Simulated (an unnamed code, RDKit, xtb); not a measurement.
# C4H6N2Si: ranking a sample of isomers, part 2 of 2

Which of a sample of isomers of C4H6N2Si is the most stable in the gas at 298.15 K, and what are its properties? The sample is small against all isomers, and the most stable one of this formula need not be in it.

Earlier steps stand in the parts before.

## 6. Ranking at B3LYP/def2-SVP

```csv
label,spin,r2SCAN-D4/def2-SVP (kcal/mol),"B3LYP/def2-SVP, relaxed (kcal/mol)",time
c089a,singlet,0.0,0.0,11 s
c449a,singlet,3.7,2.5,21 s
c542a,singlet,23.0,22.8,11 s
```

c089a: Bond lengths: C1–C2 1.402 Å, C2–C3 1.398 Å, C3–N5 1.334 Å, C4–N5 1.336 Å, C1–N6 1.349 Å, C4–N6 1.332 Å, C1–Si7 1.903 Å, Si7–H8 1.493 Å, Si7–H9 1.489 Å, Si7–H10 1.489 Å, C2–H11 1.093 Å, C3–H12 1.097 Å, C4–H13 1.097 Å. Some angles: C1–C2–C3 117.2°, C2–C1–N6 120.3°, C2–C1–Si7 124.7°, N6–C1–Si7 115.0°, C2–C3–N5 122.2°, C3–N5–C4 116.2°, N5–C4–N6 126.7°, C1–N6–C4 117.4°, C1–C2–H11 121.7°, C3–C2–H11 121.0°.

c449a: Bond lengths: C1–C2 1.458 Å, C2–C4 1.535 Å, C3–C4 1.549 Å, C1–N5 1.160 Å, C2–N6 1.276 Å, C3–Si7 1.910 Å, N6–Si7 1.789 Å, Si7–H8 1.489 Å, Si7–H9 1.489 Å, C3–H10 1.101 Å, C3–H11 1.101 Å, C4–H12 1.104 Å, C4–H13 1.104 Å. Some angles: C1–C2–C4 116.7°, C1–C2–N6 120.5°, C4–C2–N6 122.8°, C2–C1–N5 178.1°, C2–C4–C3 108.7°, C4–C3–Si7 103.3°, C2–N6–Si7 109.1°, C3–Si7–N6 96.1°, C2–C4–H12 108.6°, C2–C4–H13 108.6°.

c542a: Bond lengths: C1–C2 1.408 Å, C2–C3 1.388 Å, C3–C4 1.399 Å, C4–N5 1.335 Å, C1–N6 1.347 Å, N5–N6 1.323 Å, C1–Si7 1.900 Å, Si7–H8 1.494 Å, Si7–H9 1.488 Å, Si7–H10 1.488 Å, C2–H11 1.093 Å, C3–H12 1.093 Å, C4–H13 1.095 Å. Some angles: C1–C2–C3 117.6°, C2–C1–N6 121.6°, C2–C1–Si7 125.0°, N6–C1–Si7 113.3°, C2–C3–C4 116.9°, C3–C4–N5 123.3°, C4–N5–N6 119.6°, C1–N6–N5 120.9°, C1–C2–H11 120.9°, C3–C2–H11 121.5°.

## 7. Are they minima? Harmonic frequencies

The lowest few in one piece go on as finalists. In this search the thermal terms come from GFN2-xTB at its own nearest minimum. The first, c089a:

File start.xyz:

```xyz
13
c089a
C      0.393032    -0.952987    -0.883662
C     -0.135206    -1.109493    -2.173012
C      0.720870    -1.608252    -3.159267
C      2.402868    -1.744110    -1.646030
N      1.990193    -1.927608    -2.903657
N      1.677511    -1.277469    -0.630576
Si    -0.578973    -0.293910     0.613520
H     -1.976722     0.020134     0.194085
H      0.076828     0.940806     1.125954
H     -0.600312    -1.327642     1.684967
H     -1.172104    -0.854028    -2.403756
H      0.369566    -1.754244    -4.188410
H      3.446179    -2.004632    -1.427728
```

Run with:

```
$ xtb start.xyz --gfn 2 --ohess tight
```

What it wrote:

```text
* xtb version 6.7.1
   ID    Z sym.   atoms
    1    6 C      1-4
    2    7 N      5, 6
    3   14 Si     7
    4    1 H      8-13

           -------------------------------------------------
          |                Calculation Setup                |
           -------------------------------------------------

          program call               : xtb start.xyz --gfn 2 --ohess tight
          coordinate file            : start.xyz
          omp threads                :                     4

           -------------------------------------------------
          |                 G F N 2 - x T B                 |
           -------------------------------------------------

      * Hamiltonian:
        H0-scaling (s, p, d)           1.850000    2.230000    2.230000
        zeta-weighting                 0.500000
      * Dispersion:
        s8                             2.700000
        a1                             0.520000
        a2                             5.000000
        s9                             5.000000
      * Repulsion:
        kExp                           1.500000    1.000000
        rExp                           1.000000
      * Coulomb:
        alpha                          2.000000
        third order                    shell-resolved
        anisotropic                    true
        a3                             3.000000
        a5                             4.000000
        cn-shift                       1.200000
        cn-exp                         4.000000
        max-rad                        5.000000

          ...................................................
          :                      SETUP                      :
          :.................................................:
          :  # basis functions                  40          :
          :  # atomic orbitals                  39          :
          :  # shells                           21          :
          :  # electrons                        36          :
          :  max. iterations                   250          :
          :  Hamiltonian                  GFN2-xTB          :
          :  restarted?                      false          :
          :  GBSA solvation                  false          :
          :  PC potential                    false          :
          :  electronic temp.          300.0000000     K    :
          :  accuracy                    1.0000000          :
          :  -> integral cutoff          0.2500000E+02      :
          :  -> integral neglect         0.1000000E-07      :
          :  -> SCF convergence          0.1000000E-05 Eh   :
          :  -> wf. convergence          0.1000000E-03 e    :
          :  Broyden damping             0.4000000          :
          :  net charge                          0          :
          :  unpaired electrons                  0          :
          ...................................................

[... 7 lines left out ...]
   *** convergence criteria satisfied after 13 iterations ***
[... 28 lines left out ...]
         :: total energy             -19.170745461488 Eh    ::
[... 32 lines left out ...]
          :   energy convergence         0.1000000E-05 Eh   :
          :   grad. convergence          0.8000000E-03 Eh/α :
[... 26 lines left out ...]
 * total energy  :   -19.1707455 Eh     change       -0.5124789E-10 Eh
[... 16 lines left out ...]
 * total energy  :   -19.1730850 Eh     change       -0.2339525E-02 Eh
[... 16 lines left out ...]
 * total energy  :   -19.1732289 Eh     change       -0.1438807E-03 Eh
[... 17 lines left out ...]
 * total energy  :   -19.1732349 Eh     change       -0.6000975E-05 Eh
[... 17 lines left out ...]
 * total energy  :   -19.1732370 Eh     change       -0.2127047E-05 Eh
[... 15 lines left out ...]
 * total energy  :   -19.1732373 Eh     change       -0.2626383E-06 Eh
[... 4 lines left out ...]
   *** GEOMETRY OPTIMIZATION CONVERGED AFTER 6 ITERATIONS ***
[... 2 lines left out ...]
 total energy gain   :        -0.0024918 Eh       -1.5636 kcal/mol
[... 15 lines left out ...]
 final structure:
[... 39 lines left out ...]
          |                Final Singlepoint                |
[... 18 lines left out ...]
          :  -> SCF convergence          0.1000000E-05 Eh   :
          :  -> wf. convergence          0.1000000E-03 e    :
[... 10 lines left out ...]
   *** convergence criteria satisfied after 3 iterations ***
[... 28 lines left out ...]
         :: total energy             -19.173237257968 Eh    ::
[... 23 lines left out ...]
writing file <hessian>, containing the non-mass-weighted Hessian matrix in atomic units (Eₕ/Bohr²).
[... 70 lines left out ...]
molecular dipole:
[... 93 lines left out ...]
          :  # imaginary freq.                       0      :
[... 9 lines left out ...]
    mode    ω/cm⁻¹     T·S(HO)/kcal·mol⁻¹    T·S(FR)/kcal·mol⁻¹   T·S(vib)
   ------------------------------------------------------------------------
       1     14.05    -2.18701 (  0.62%)    -1.43126 ( 99.38%)    -1.43595
       2    127.69    -0.88867 ( 97.70%)    -0.77867 (  2.30%)    -0.88614
       3    177.13    -0.70317 ( 99.37%)    -0.68174 (  0.63%)    -0.70304
       4    284.13    -0.44982 ( 99.90%)    -0.54180 (  0.10%)    -0.44991
   ------------------------------------------------------------------------

   temp. (K)  partition function   enthalpy   heat capacity  entropy
                                   cal/mol     cal/K/mol   cal/K/mol   J/K/mol
 298.15  VIB   161.                 2877.657     19.752     17.218
         ROT  0.257E+06              888.727      2.981     27.736
         INT  0.413E+08             3766.384     22.733     44.954
         TR   0.354E+26             1481.212      4.968     40.007
         TOT                        5247.5967    27.7008    84.9608   355.4759

       T/K    H(0)-H(T)+PV         H(T)/Eh          T*S/Eh         G(T)/Eh
   ------------------------------------------------------------------------
    298.15    0.836258E-02    0.956768E-01    0.403676E-01    0.553092E-01
   ------------------------------------------------------------------------

         :::::::::::::::::::::::::::::::::::::::::::::::::::::
         ::                  THERMODYNAMIC                  ::
         :::::::::::::::::::::::::::::::::::::::::::::::::::::
         :: total free energy         -19.117928047662 Eh   ::
         ::.................................................::
         :: total energy              -19.173237257993 Eh   ::
         :: zero point energy           0.087314241251 Eh   ::
         :: G(RRHO) w/o ZPVE           -0.032005030920 Eh   ::
         :: G(RRHO) contrib.            0.055309210331 Eh   ::
         :::::::::::::::::::::::::::::::::::::::::::::::::::::
imag cut-off (cm-1) :    5.00
 found            1  significant imaginary frequency
 writing imag mode distorted coords to xtbhess.xyz
 for further optimization.

optimized geometry written to: xtbopt.xyz

           -------------------------------------------------
          | TOTAL ENERGY              -19.173237257993 Eh   |
          | TOTAL ENTHALPY            -19.077560439159 Eh   |
          | TOTAL FREE ENERGY         -19.117928047662 Eh   |
          | GRADIENT NORM               0.000119623633 Eh/α |
          | HOMO-LUMO GAP               2.287145285543 eV   |
           -------------------------------------------------

------------------------------------------------------------------------
------------------------------------------------------------------------
 total:
```

## 8. Thermal terms of the finalists

As xtb prints them, at 298.15 K, with its own treatment of low modes:

```csv
label,SMILES,spin,lowest mode (cm⁻¹),zero-point (kcal/mol),G − E (kcal/mol)
c089a,[SiH3]c1ccncn1,singlet,14i,54.8,34.7
c449a,N#CC1=N[SiH2]CC1,singlet,40,56.6,36.4
c542a,[SiH3]c1cccnn1,singlet,37i,54.4,35.2
```

c089a, c542a keep an imaginary mode, a small one that points to a nearly free motion; the harmonic terms are rough for it.

## 9. Energies at the top level

Single points at CCSD(T)/def2-SVP + MP2/def2-TZVPP - MP2/def2-SVP on the refined geometries decide the order.

c089a, CCSD(T)/def2-SVP:

File input.yaml:

```yaml
basis:
  gaussian:
    orbitals: def2-SVP
crystal:
  periodic: [false, false, false]
  atoms:
    - symbol: C
      position_ang: [0.393032, -0.952987, -0.883662]
    - symbol: C
      position_ang: [-0.135206, -1.109493, -2.173012]
    - symbol: C
      position_ang: [0.720870, -1.608252, -3.159267]
    - symbol: C
      position_ang: [2.402868, -1.744110, -1.646030]
    - symbol: N
      position_ang: [1.990193, -1.927608, -2.903657]
    - symbol: N
      position_ang: [1.677511, -1.277469, -0.630576]
    - symbol: Si
      position_ang: [-0.578973, -0.293910, 0.613520]
    - symbol: H
      position_ang: [-1.976722, 0.020134, 0.194085]
    - symbol: H
      position_ang: [0.076828, 0.940806, 1.125954]
    - symbol: H
      position_ang: [-0.600312, -1.327642, 1.684967]
    - symbol: H
      position_ang: [-1.172104, -0.854028, -2.403756]
    - symbol: H
      position_ang: [0.369566, -1.754244, -4.188410]
    - symbol: H
      position_ang: [3.446179, -2.004632, -1.427728]
correlation:
  method: ccsd_t
  frozen_orbitals: {"N": 1, C: 1, H: 0, Si: 5}
```

Run with:

```
$ dft run input.yaml --threads 4 --pin off --max-ram 7830MiB --events-out events.jsonl --progress --plain --runs-dir runs
```

What it wrote:

```text
Warning: RAYON_NUM_THREADS=4 ignored (pool sized by the plan → 4); use --threads N
Functional definition: HF
  name "HF"
  exchange = exact_x
  correlation = 0
1345 factors; integrals over basis functions are off by at most 1.4e-3 eV
mean field evaluation 1: about -15030.6237 eV, gradient 3.3e1 eV
mean field evaluation 2: about -15030.6333 eV, gradient 3.3e1 eV
mean field evaluation 4: about -15033.9901 eV, gradient 4.5e0 eV
mean field evaluation 8: about -15034.0599 eV, gradient 1.7e-1 eV
mean field evaluation 16: about -15034.0458 eV, gradient 1.1e0 eV
mean field -15034.06022605 eV, -552.4915228551 hartree, gradient 2.7e-6 eV, S^2 0.000000; 0 other end points of the search recorded, 0 dependent functions left out; unrestricted orbitals would lower it
11 core orbitals not correlated: weight in the atoms' cores, before any rotation towards them, 1.000 or more for the frozen orbitals, at most 0.000 for the correlated occupied ones
reference -15034.06022605 eV, -552.4915228551 hartree; 18, 18 occupied and 103, 103 virtual orbitals, 1345 factors
second order -25.28250701 eV of doubles, -0.00000000 eV of singles
cycle   1  -25.49194249 eV  change   -2.1e-1 eV  update   1.4e-1
cycle   2  -26.34026504 eV  change   -8.5e-1 eV  update   4.4e-2
cycle   3  -26.53482416 eV  change   -1.9e-1 eV  update   2.2e-2
cycle   4  -26.52892099 eV  change    5.9e-3 eV  update   6.3e-3
cycle   5  -26.53072526 eV  change   -1.8e-3 eV  update   3.1e-3
cycle   6  -26.53112326 eV  change   -4.0e-4 eV  update   8.0e-4
cycle   7  -26.53072407 eV  change    4.0e-4 eV  update   3.5e-4
cycle   8  -26.53072155 eV  change    2.5e-6 eV  update   1.1e-4
cycle   9  -26.53072172 eV  change   -1.7e-7 eV  update   3.8e-5
perturbative correction -1.15949512 eV, -0.0426106596 hartree
Total energy: -15061.75044288 eV, -553.5091195548 hartree
```

It took 15 s on 4 threads of Arm Neoverse V1, shared host; peak memory 0.93 GiB.

## 10. c089a at MP2/def2-TZVPP

Edit input.yaml of step 9 so:

```diff
@@ -1,4 +1 @@
-basis:
-  gaussian:
-    orbitals: def2-SVP
 crystal:
@@ -16,3 +13,3 @@
       position_ang: [1.990193, -1.927608, -2.903657]
-    - symbol: N
+    - symbol: "N"
       position_ang: [1.677511, -1.277469, -0.630576]
@@ -32,4 +29,7 @@
       position_ang: [3.446179, -2.004632, -1.427728]
+basis:
+  gaussian:
+    orbitals: def2-TZVPP
 correlation:
-  method: ccsd_t
+  method: mp2
   frozen_orbitals: {"N": 1, C: 1, H: 0, Si: 5}
```

Run with:

```
$ dft run input.yaml --threads 4 --pin off --max-ram 7830MiB --events-out events.jsonl --progress --plain --runs-dir runs
```

What it wrote:

```text
Warning: RAYON_NUM_THREADS=4 ignored (pool sized by the plan → 4); use --threads N
[... 4 set-up lines as earlier in the session ...]
1881 factors; integrals over basis functions are off by at most 1.1e-3 eV
mean field evaluation 1: about -15040.1936 eV, gradient 3.8e1 eV
mean field evaluation 2: about -15040.6201 eV, gradient 3.8e1 eV
mean field evaluation 4: about -15044.7981 eV, gradient 5.1e0 eV
mean field evaluation 8: about -15044.8848 eV, gradient 3.8e-1 eV
mean field -15044.88576125 eV, -552.8893539361 hartree, gradient 8.4e-6 eV, S^2 0.000000; 0 other end points of the search recorded, 0 dependent functions left out; unrestricted orbitals would lower it
mean field evaluation 16: about -15044.9053 eV, gradient 3.0e0 eV
11 core orbitals not correlated: weight in the atoms' cores, before any rotation towards them, 1.000 or more for the frozen orbitals, at most 0.000 for the correlated occupied ones
reference -15044.88576125 eV, -552.8893539361 hartree; 18, 18 occupied and 283, 283 virtual orbitals, 1881 factors
second order -30.93488820 eV of doubles, -0.00000000 eV of singles
Total energy: -15075.82064945 eV, -554.0261901091 hartree
```

Wall time 7.2 s (4 threads of Arm Neoverse V1, shared host); peak memory 0.99 GiB.

## 11. c449a at CCSD(T)/def2-SVP

File input.yaml:

```yaml
crystal:
  periodic: [false, false, false]
  atoms:
    - {symbol: C, position_ang: [-0.586151, 1.240405, -1.007488]}
    - {symbol: C, position_ang: [0.212498, 0.020358, -1.007304]}
    - {symbol: C, position_ang: [0.607981, -2.379784, -1.613568]}
    - {symbol: C, position_ang: [-0.385001, -1.196044, -1.727855]}
    - {symbol: N, position_ang: [-1.248619, 2.192394, -1.028200]}
    - {symbol: "N", position_ang: [1.349454, -0.008192, -0.429781]}
    - {symbol: Si, position_ang: [2.059194, -1.639757, -0.615400]}
    - {symbol: H, position_ang: [3.353620, -1.557675, -1.345977]}
    - {symbol: H, position_ang: [2.288824, -2.256324, 0.719912]}
    - {symbol: H, position_ang: [0.152426, -3.239694, -1.099465]}
    - {symbol: H, position_ang: [0.928906, -2.733994, -2.604911]}
    - {symbol: H, position_ang: [-1.367997, -1.422270, -1.279961]}
    - {symbol: H, position_ang: [-0.593247, -0.916889, -2.775137]}
basis:
  gaussian: {orbitals: def2-SVP}
correlation: {method: ccsd_t, frozen_orbitals: {"N": 1, C: 1, H: 0, Si: 5}}
```

Run with:

```
$ dft run input.yaml --threads 4 --pin off --max-ram 7830MiB --events-out events.jsonl --progress --plain --runs-dir runs
```

What it wrote:

```text
Warning: RAYON_NUM_THREADS=4 ignored (pool sized by the plan → 4); use --threads N
[... 4 set-up lines as earlier in the session ...]
1347 factors; integrals over basis functions are off by at most 1.2e-3 eV
mean field evaluation 1: about -15029.2469 eV, gradient 4.2e1 eV
mean field evaluation 2: about -15029.2547 eV, gradient 4.2e1 eV
mean field evaluation 4: about -15034.0071 eV, gradient 6.1e0 eV
mean field evaluation 8: about -15034.1539 eV, gradient 2.8e-1 eV
mean field evaluation 16: about -15034.1289 eV, gradient 2.2e0 eV
mean field -15034.15453400 eV, -552.4949886087 hartree, gradient 2.4e-6 eV, S^2 0.000000; 0 other end points of the search recorded, 0 dependent functions left out; unrestricted orbitals would lower it
11 core orbitals not correlated: weight in the atoms' cores, before any rotation towards them, 1.000 or more for the frozen orbitals, at most 0.000 for the correlated occupied ones
reference -15034.15453400 eV, -552.4949886087 hartree; 18, 18 occupied and 103, 103 virtual orbitals, 1347 factors
second order -25.46223763 eV of doubles, -0.00000000 eV of singles
cycle   1  -25.73628868 eV  change   -2.7e-1 eV  update   1.3e-1
cycle   2  -26.55898288 eV  change   -8.2e-1 eV  update   4.1e-2
cycle   3  -26.75286520 eV  change   -1.9e-1 eV  update   1.9e-2
cycle   4  -26.75508616 eV  change   -2.2e-3 eV  update   5.5e-3
cycle   5  -26.75969235 eV  change   -4.6e-3 eV  update   2.3e-3
cycle   6  -26.76044519 eV  change   -7.5e-4 eV  update   6.0e-4
cycle   7  -26.76023841 eV  change    2.1e-4 eV  update   2.4e-4
cycle   8  -26.76030317 eV  change   -6.5e-5 eV  update   7.5e-5
cycle   9  -26.76029708 eV  change    6.1e-6 eV  update   2.8e-5
perturbative correction -1.08226679 eV, -0.0397725708 hartree
Total energy: -15061.99709787 eV, -553.5181839582 hartree
```

Run time: 15 s. Hardware: 4 threads of Arm Neoverse V1, shared host; peak memory 0.93 GiB.

For c089a, c449a, c542a the log finds that unrestricted Hartree-Fock orbitals lie lower, a sign to watch the closed-shell reference there.

## 12. Putting it together

Energies in kcal/mol from c449a; G adds the thermal terms to the CCSD(T)/def2-SVP + MP2/def2-TZVPP - MP2/def2-SVP energy. The columns left of the relaxed level are at the tight-binding geometries.

```csv
label,SMILES,spin,GFN2-xTB,HF/STO-3G,r2SCAN-D4/def2-SVP,B3LYP/def2-SVP,HF/def2-SVP,MP2/def2-SVP,CCSD(T)/def2-SVP + MP2/def2-TZVPP - MP2/def2-SVP,G,share at equilibrium,T1
c449a,N#CC1=N[SiH2]CC1,singlet,0.0,0.0,0.0,0.0,0.0,0.0,0.0,0.0,100.0 %,0.013
c089a,[SiH3]c1ccncn1,singlet,-15.7,19.7,-3.7,-2.5,2.2,6.3,7.6,5.9,< 0.1 %,0.014
c542a,[SiH3]c1cccnn1,singlet,3.6,36.3,19.2,20.3,29.9,28.9,29.5,28.3,< 0.1 %,0.012
```

Lowest found: c449a, `N#CC1=N[SiH2]CC1`, a singlet. Bond lengths: C1–C2 1.458 Å, C2–C4 1.535 Å, C3–C4 1.549 Å, C1–N5 1.160 Å, C2–N6 1.276 Å, C3–Si7 1.910 Å, N6–Si7 1.789 Å, Si7–H8 1.489 Å, Si7–H9 1.489 Å, C3–H10 1.101 Å, C3–H11 1.101 Å, C4–H12 1.104 Å, C4–H13 1.104 Å. Some angles: C1–C2–C4 116.7°, C1–C2–N6 120.5°, C4–C2–N6 122.8°, C2–C1–N5 178.1°, C2–C4–C3 108.7°, C4–C3–Si7 103.3°, C2–N6–Si7 109.1°, C3–Si7–N6 96.1°, C2–C4–H12 108.6°, C2–C4–H13 108.6°.

```xyz
13

C    -0.5862    1.2404   -1.0075
C     0.2125    0.0204   -1.0073
C     0.6080   -2.3798   -1.6136
C    -0.3850   -1.1960   -1.7279
N    -1.2486    2.1924   -1.0282
N     1.3495   -0.0082   -0.4298
Si    2.0592   -1.6398   -0.6154
H     3.3536   -1.5577   -1.3460
H     2.2888   -2.2563    0.7199
H     0.1524   -3.2397   -1.0995
H     0.9289   -2.7340   -2.6049
H    -1.3680   -1.4223   -1.2800
H    -0.5932   -0.9169   -2.7751
```

## 13. Results

What follows sums up all 2 parts.

```
                                 quantity                                                                    value
                   lowest structure found                                                N#CC1=N[SiH2]CC1, singlet
                            next finalist                        [SiH3]c1ccncn1, singlet, 5.9 kcal/mol higher in G
share at equilibrium, among the finalists                                                                  100.0 %
                                   funnel  19 starts, 19 minima at GFN2-xTB, 7 screening runs, 3 relaxed, 3 ranked
```

The lowest structure found is `N#CC1=N[SiH2]CC1`. Among the finalists first place is clear (5.9 kcal/mol); structures outside the list aren't covered. HF/STO-3G, HF/def2-SVP and MP2/def2-SVP already put its bonding pattern lowest among the structures in one piece; GFN2-xTB, r2SCAN-D4/def2-SVP and B3LYP/def2-SVP favour the singlet [SiH3]c1ccncn1. The search is not exhaustive (a finite list of starts, one conformer a finalist), so a lower isomer can't be ruled out. Only 10 drawn patterns were tried, so whole families of isomers are missing, and the result ranks this sample alone.
